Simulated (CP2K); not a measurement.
# AlSiPNH7 (SMILES [AlH2][NH]P[SiH3]): a first try and a second

Wanted: energy and forces of AlSiPNH7, GFN2-xTB.

The results are computed with CP2K 2026.2.

2 further runs of the same task are left out: 2 set aside as unsound or not needed.

## (1) The molecule

AlSiPNH7 has 11 atoms, charge 0, and is taken as a singlet. SMILES: `[AlH2][NH]P[SiH3]`. Geometry: a GFN2-xTB relaxation, a rough one for these elements and not checked as a minimum. This is one conformer, not always the lowest.

Bond lengths: Al1–N2 1.807 Å, N2–P3 1.731 Å, P3–Si4 2.231 Å, Al1–H5 1.540 Å, Al1–H6 1.543 Å, N2–H7 1.017 Å, P3–H8 1.410 Å, Si4–H9 1.463 Å, Si4–H10 1.503 Å, Si4–H11 1.464 Å. Some angles: Al1–N2–P3 130.6°, N2–P3–Si4 95.6°, Al1–N2–H7 120.8°, P3–N2–H7 108.5°, N2–Al1–H5 118.8°, N2–Al1–H6 119.2°, N2–P3–H8 99.1°, Si4–P3–H8 93.2°, P3–Si4–H9 113.3°, P3–Si4–H10 105.9°.

## (2) Try one

gas.inp

```
&GLOBAL
 PROJECT_NAME gas
 RUN_TYPE ENERGY_FORCE
 PRINT_LEVEL MEDIUM
&END GLOBAL

&FORCE_EVAL
 METHOD QUICKSTEP
 &DFT
  CHARGE 1
  MULTIPLICITY 1
  &QS
   METHOD XTB
   EPS_DEFAULT 1.0E-10
   &XTB
    GFN_TYPE TBLITE
    &TBLITE
     METHOD GFN2
    &END TBLITE
    CHECK_ATOMIC_CHARGES F
   &END XTB
  &END QS
  &POISSON
   PERIODIC NONE
   POISSON_SOLVER ANALYTIC
  &END POISSON
  &SCF
   SCF_GUESS ATOMIC
   EPS_SCF 1.0E-06
   MAX_SCF 150
   ADDED_MOS 2
   &DIAGONALIZATION
    ALGORITHM STANDARD
   &END DIAGONALIZATION
   &MIXING
    METHOD DIRECT_P_MIXING
    ALPHA 0.4
   &END MIXING
   &SMEAR ON
    METHOD FERMI_DIRAC
    ELECTRONIC_TEMPERATURE [K] 300
   &END SMEAR
  &END SCF
  # extra output
  &PRINT
   &MOMENTS
    PERIODIC F
    REFERENCE COM
    MAX_MOMENT 1
   &END MOMENTS
   &MO ON
    ENERGIES T
    OCCUPATION_NUMBERS T
    NDIGITS 6
    &EACH
     QS_SCF 0
    &END EACH
    ADD_LAST NUMERIC
   &END MO
   &HIRSHFELD OFF
   &END HIRSHFELD
  &END PRINT
 &END DFT
 &SUBSYS
  # vacuum box
  &CELL
   ABC [angstrom] 16.3 16.5 15.8
   PERIODIC NONE
  &END CELL
  &COORD
   UNIT bohr
   Al     0.5989865     3.2568674    -0.4614522
   N      2.4126700     0.7756948     1.0250630
   P      1.6506947    -2.3492319     1.6252590
   Si    -1.7031724    -2.4548676    -0.9271185
   H      1.1935888     3.9710705    -3.2183926
   H     -1.2496759     4.8291951     1.1539802
   H      4.2294905     1.0773140     1.5745387
   H      0.1632723    -2.0102151     3.8096501
   H     -3.9312539    -3.6057864     0.2383134
   H     -2.3048234     0.2543382    -1.5309994
   H     -1.0597773    -3.7443789    -3.2888227
  &END COORD
  &TOPOLOGY
   &CENTER_COORDINATES
   &END CENTER_COORDINATES
  &END TOPOLOGY
 &END SUBSYS
 # extra output
 &PRINT
  &FORCES ON
  &END FORCES
 &END PRINT
&END FORCE_EVAL
```

Run with:

```sh
$ OMP_NUM_THREADS=1 cp2k.psmp -i gas.inp > gas.out 2>&1
```

What it wrote:

```text
CP2K| version string:                                       CP2K version 2026.2
[...]
 GLOBAL| Method name                                                        CP2K
[...]
 GLOBAL| Run type                                                   ENERGY_FORCE
[...]
                             - Atoms:                                         11
[...]
                             - Spherical basis functions:                     38
[...]
 Number of electrons:                                                         23
[...]
  *** SCF run converged in    48 steps ***
[...]
  Fermi energy:                                                -0.56822191829169
[...]
 TB_DIPOLE| Moment [Debye]         -1.29431076      -1.90348445      -0.14934277
 TB_DIPOLE| Derivative [a.u.]       0.00000000       0.00000000       0.00000000
[...]
 ENERGY| Total FORCE_EVAL ( QS ) energy [hartree]            -11.368207803936686
 FORCES| Atomic forces [hartree/bohr]
 FORCES|   Atom     x               y               z               |f|
 FORCES|      1 -1.19426702E-03  7.32850204E-03 -2.64495104E-03   7.88219398E-03
 FORCES|      2  4.03314676E-03 -2.44435845E-02  4.49755273E-03   2.51790205E-02
 FORCES|      3 -6.70798048E-04  2.09746103E-02  4.10526972E-03   2.13831122E-02
 FORCES|      4 -1.93801076E-02 -9.32237227E-03 -2.28346960E-02   3.13674758E-02
 FORCES|      5  2.03458333E-04  4.56407341E-04 -1.05485217E-03   1.16722579E-03
 FORCES|      6  4.01435945E-05  1.38429327E-04  6.45917737E-04   6.61803528E-04
 FORCES|      7  5.04974167E-04  5.34932880E-03  1.88088431E-03   5.69280628E-03
 FORCES|      8  7.22562202E-03 -2.41192006E-03  6.43107601E-03   9.96923822E-03
 FORCES|      9  2.79161244E-03 -1.75261049E-04  4.85133212E-03   5.59993213E-03
 FORCES|     10  3.35179572E-03  1.89938488E-03  3.05200006E-03   4.91496712E-03
 FORCES|     11  3.09441963E-03  2.06475130E-04  1.07046654E-03   3.28084798E-03
 FORCES| Sum    -5.81132364E-17  1.35498167E-16 -1.51571464E-16
 FORCES| Total atomic force                                       2.11449308E-16
[...]
```

Wall time 1.5 s (1 thread of Intel Xeon Platinum 8259CL at 2.50GHz (Skylake/Cascade Lake), shared host); peak memory 0.19 GiB.

## (3) Reading the log

It ran to the end. The result can't be trusted all the same.

The fault: the electron count doesn't fit the spin or reference typed: an even count needs an odd multiplicity, an odd count an even one. To mend it: charge 0 in place of 1. That is the species meant; for the charge typed, the multiplicity would have to change.

## (4) The mended input

qs.inp

```
&GLOBAL
  PROJECT qs
  RUN_TYPE ENERGY_FORCE
  PRINT_LEVEL MEDIUM
&END GLOBAL

&FORCE_EVAL
  METHOD Quickstep
  &DFT
    &QS
      METHOD XTB
      EPS_DEFAULT 1.0E-10
      &XTB
        GFN_TYPE TBLITE
        &TBLITE
          METHOD GFN2
        &END TBLITE
        CHECK_ATOMIC_CHARGES F
      &END XTB
    &END QS
    # no periodic images
    &POISSON
      PERIODIC NONE
      POISSON_SOLVER ANALYTIC
    &END POISSON
    &SCF
      SCF_GUESS ATOMIC
      EPS_SCF 1.0E-06
      MAX_SCF 150
      ADDED_MOS 2
      &DIAGONALIZATION
        ALGORITHM STANDARD
      &END DIAGONALIZATION
      &MIXING
        METHOD DIRECT_P_MIXING
        ALPHA 0.4
      &END MIXING
      &SMEAR ON
        METHOD FERMI_DIRAC
        ELECTRONIC_TEMPERATURE [K] 300
      &END SMEAR
    &END SCF
    &PRINT
      &MOMENTS
        PERIODIC F
        REFERENCE COM
        MAX_MOMENT 1
      &END MOMENTS
      &MO ON
        ENERGIES T
        OCCUPATION_NUMBERS T
        NDIGITS 6
        &EACH
          QS_SCF 0
        &END EACH
        ADD_LAST NUMERIC
      &END MO
      &HIRSHFELD OFF
      &END HIRSHFELD
    &END PRINT
  &END DFT
  # structure
  &SUBSYS
    &CELL
      ABC 16.3 16.5 15.8
      PERIODIC NONE
    &END CELL
    &COORD
      UNIT bohr
      Al     0.5989865     3.2568674    -0.4614522
      N      2.4126700     0.7756948     1.0250630
      P      1.6506947    -2.3492319     1.6252590
      Si    -1.7031724    -2.4548676    -0.9271185
      H      1.1935888     3.9710705    -3.2183926
      H     -1.2496759     4.8291951     1.1539802
      H      4.2294905     1.0773140     1.5745387
      H      0.1632723    -2.0102151     3.8096501
      H     -3.9312539    -3.6057864     0.2383134
      H     -2.3048234     0.2543382    -1.5309994
      H     -1.0597773    -3.7443789    -3.2888227
    &END COORD
    &TOPOLOGY
      &CENTER_COORDINATES
      &END CENTER_COORDINATES
    &END TOPOLOGY
  &END SUBSYS
  &PRINT
    &FORCES ON
    &END FORCES
  &END PRINT
&END FORCE_EVAL
```

Run with:

```sh
$ OMP_NUM_THREADS=1 cp2k.psmp -i qs.inp > qs.out 2>&1
```

What it wrote:

```text
CP2K| version string:                                       CP2K version 2026.2
[...]
 GLOBAL| Method name                                                        CP2K
[...]
 GLOBAL| Run type                                                   ENERGY_FORCE
[...]
                             - Atoms:                                         11
[...]
                             - Spherical basis functions:                     38
[...]
 Number of electrons:                                                         24
[...]
  *** SCF run converged in    25 steps ***
[...]
  Fermi energy:                                                -0.26644115052357
[...]
 TB_DIPOLE| Moment [Debye]         -1.04971401      -1.78791074      -0.43431875
 TB_DIPOLE| Derivative [a.u.]       0.00000000       0.00000000       0.00000000
[...]
 ENERGY| Total FORCE_EVAL ( QS ) energy [hartree]            -11.842611951523706
 FORCES| Atomic forces [hartree/bohr]
 FORCES|   Atom     x               y               z               |f|
 FORCES|      1  1.01626220E-04  1.71589977E-04 -9.32634768E-06   1.99644658E-04
 FORCES|      2  1.57783471E-04  7.36314650E-05  1.26844789E-05   1.74579817E-04
 FORCES|      3 -2.40870748E-04  3.08160155E-05 -1.02017182E-04   2.63392956E-04
 FORCES|      4 -2.83249564E-05 -3.84884411E-04  6.79483959E-05   3.91861324E-04
 FORCES|      5 -9.10235740E-05 -1.28137826E-04 -1.00356131E-05   1.57497006E-04
 FORCES|      6 -7.11517640E-05 -1.14474454E-04 -2.24161167E-05   1.36636219E-04
 FORCES|      7  2.48968054E-06 -4.59470868E-05 -1.95728562E-06   4.60560990E-05
 FORCES|      8 -7.80938137E-07 -2.15182474E-05  4.82692649E-05   5.28542030E-05
 FORCES|      9  1.61080212E-04  1.06403736E-04 -9.78901548E-05   2.16451084E-04
 FORCES|     10  1.32818989E-05  1.63606105E-04  2.14841641E-05   1.65544362E-04
 FORCES|     11 -4.10950168E-06  1.48914727E-04  9.32563961E-05   1.75753348E-04
 FORCES| Sum    -1.04029198E-16  4.28259858E-18 -9.79576663E-17
 FORCES| Total atomic force                                       1.42954955E-16
[...]
```

Run time: 1.3 s. Hardware: 1 thread of Intel Xeon Platinum 8259CL at 2.50GHz (Skylake/Cascade Lake), shared host; peak memory 0.19 GiB.

## (5) Results

At GFN2-xTB:

| quantity | value |
| --- | --- |
| total energy | -11.84261 Eh |
| dipole moment (from atomic charges alone) | 2.12 D |
| HOMO energy | -10.30 eV |
| LUMO energy | -6.35 eV |
| HOMO–LUMO gap | 3.95 eV |
| largest force on an atom | 0.020 eV/Å |

The dipole comes from point charges on the atoms alone, without atomic dipoles, so it is partial.
